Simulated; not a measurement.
**CH4Si (SMILES C[SiH]) at PBE/STO-3G**

Aim: the electronic atomisation energy of CH4Si at PBE/STO-3G, from 4 runs. 

The results are computed with an electronic-structure code.

47 further runs of the same task are left out: 47 set aside as unsound or not needed.

## (1) Starting point

CH4Si: 6 atoms, total charge 0, spin state singlet. SMILES: `C[SiH]`. The shape is that of a PBE0-D4/def2-TZVP optimisation.

Bond lengths: C1–Si2 1.892 Å, C1–H3 1.098 Å, C1–H4 1.091 Å, C1–H5 1.098 Å, Si2–H6 1.531 Å. Angles: C1–Si2–H6 94.2°, Si2–C1–H3 109.7°, Si2–C1–H4 113.8°, Si2–C1–H5 109.5°, H3–C1–H4 109.0°, H3–C1–H5 105.5°, H4–C1–H5 109.0°.

## (2) The energy at PBE/STO-3G

Input file input.yaml:

```yaml
crystal:
  periodic: [false, false, false]
  atoms:
    - {symbol: C, position_ang: [-0.093500, -0.366000, -0.370300]}
    - {symbol: Si, position_ang: [0.917300, 0.209800, 1.122300]}
    - {symbol: H, position_ang: [-1.156900, -0.410100, -0.102200]}
    - {symbol: H, position_ang: [0.215000, -1.335600, -0.763000]}
    - {symbol: H, position_ang: [-0.024000, 0.382000, -1.170800]}
    - {symbol: H, position_ang: [0.142200, 1.520000, 1.284000]}
basis:
  gaussian:
    orbitals: STO-3G
hamiltonian:
  xc: pbe
accuracy: high
```

Started as:

```console
$ dft run input.yaml --threads 1 --pin off --max-ram 2610MiB --events-out events.jsonl --progress --plain --runs-dir runs
```

The log of the run:

```text
Warning: RAYON_NUM_THREADS=1 ignored (pool sized by the plan → 1); use --threads N
Functional definition: PBE
  name "PBE"
  parameter kappa = 0.804
  parameter beta = 0.06672455060314922
  exchange = pbe_x(kappa = kappa, mu = beta*pi^2/3)
  correlation = pbe_c(beta = beta)
311 factors; integrals over basis functions are off by at most 1.2e-8 eV
mean field evaluation 1: about -8866.5218 eV, gradient 1.4e1 eV
mean field evaluation 2: about -8866.3080 eV, gradient 1.6e1 eV
mean field evaluation 4: about -8867.1932 eV, gradient 5.0e-1 eV
mean field evaluation 8: about -8867.1394 eV, gradient 6.8e-3 eV
mean field evaluation 16: about -8867.1394 eV, gradient 1.9e-8 eV
mean field -8867.13941092 eV, -325.8613629884 hartree, gradient 2.0e-8 eV, S^2 0.000000; 0 other end points of the search recorded, 0 dependent functions left out
reference -8867.13941289 eV, -325.8613630606 hartree; 12, 12 occupied and 6, 6 virtual orbitals, 311 factors
Total energy: -8867.13941289 eV, -325.8613630606 hartree
```

Wall time 0.86 s (1 thread of Arm Neoverse V2, shared host).

## (3) The C atom

Input file molecule.yaml:

```yaml
crystal:
  periodic: [false, false, false]
  atoms:
    - {symbol: C, position_ang: [0.000000, 0.000000, 0.000000]}
basis:
  gaussian:
    orbitals: STO-3G
magnetization:
  spin_polarized: true
  initial_magnetization: 2
hamiltonian:
  xc: pbe
accuracy: high
```

Started as:

```console
$ dft run molecule.yaml --threads 1 --pin off --max-ram 2610MiB --events-out events.jsonl --progress --plain --runs-dir runs
```

The log of the run:

```text
Warning: RAYON_NUM_THREADS=1 ignored (pool sized by the plan → 1); use --threads N
Functional definition: PBE
  name "PBE"
  parameter kappa = 0.804
  parameter beta = 0.06672455060314922
  exchange = pbe_x(kappa = kappa, mu = beta*pi^2/3)
  correlation = pbe_c(beta = beta)
15 factors; integrals over basis functions are off by at most 9.8e-10 eV
mean field evaluation 1: about -1014.6260 eV, gradient 1.7e-12 eV
mean field evaluation 2: about -1014.6263 eV, gradient 7.8e-12 eV
mean field evaluation 4: about -1014.6261 eV, gradient 0.0e0 eV
mean field evaluation 8: about -1014.6262 eV, gradient 9.5e-2 eV
mean field evaluation 16: about -1014.6260 eV, gradient 8.4e-8 eV
mean field -1014.62632258 eV, -37.2868296162 hartree, gradient 1.5e-23 eV, S^2 2.000000; 5 other end points of the search recorded, 0 dependent functions left out
reference -1014.62632341 eV, -37.2868296468 hartree; 4, 2 occupied and 1, 3 virtual orbitals, 15 factors
Total energy: -1014.62632341 eV, -37.2868296468 hartree
```

Run time: 0.32 s. Hardware: 1 thread of Arm Neoverse V2, shared host.

## (4) The H atom, same level

Input file job.yaml:

```yaml
crystal:
  periodic: [false, false, false]
  atoms:
    - {symbol: H, position_ang: [0.000000, 0.000000, 0.000000]}
basis:
  gaussian:
    orbitals: STO-3G
magnetization:
  spin_polarized: true
  initial_magnetization: 1
hamiltonian:
  xc: {name: PBE}
accuracy: high
```

Run the same way, it converges to -0.46438 Eh (log not shown).

## (5) The Si atom

Input file input.yaml:

```yaml
crystal:
  periodic: [false, false, false]
  atoms:
    - {symbol: Si, position_ang: [0.000000, 0.000000, 0.000000]}
basis:
  gaussian: {orbitals: STO-3G}
magnetization: {spin_polarized: true, initial_magnetization: 2}
hamiltonian: {xc: {name: PBE}}
accuracy: high
```

Run the same way, it converges to -285.77131 Eh (log not shown).

## (6) Results

At PBE/STO-3G:

| quantity | value |
| --- | --- |
| molecule: total energy | -325.86136 Eh |
| C atom: total energy | -37.28683 Eh |
| C atom: ⟨S²⟩ | 2.000 |
| H atom: total energy | -0.46438 Eh |
| H atom: ⟨S²⟩ | 0.750 |
| Si atom: total energy | -285.77131 Eh |
| Si atom: ⟨S²⟩ | 2.000 |
| electronic atomisation energy | 25.734 eV |

**Reading.** Taking the molecule apart into free atoms costs 25.73 eV (2483 kJ/mol), before zero-point energy and without spin-orbit coupling. In a minimal basis such a difference can be off by several eV, whatever the method.
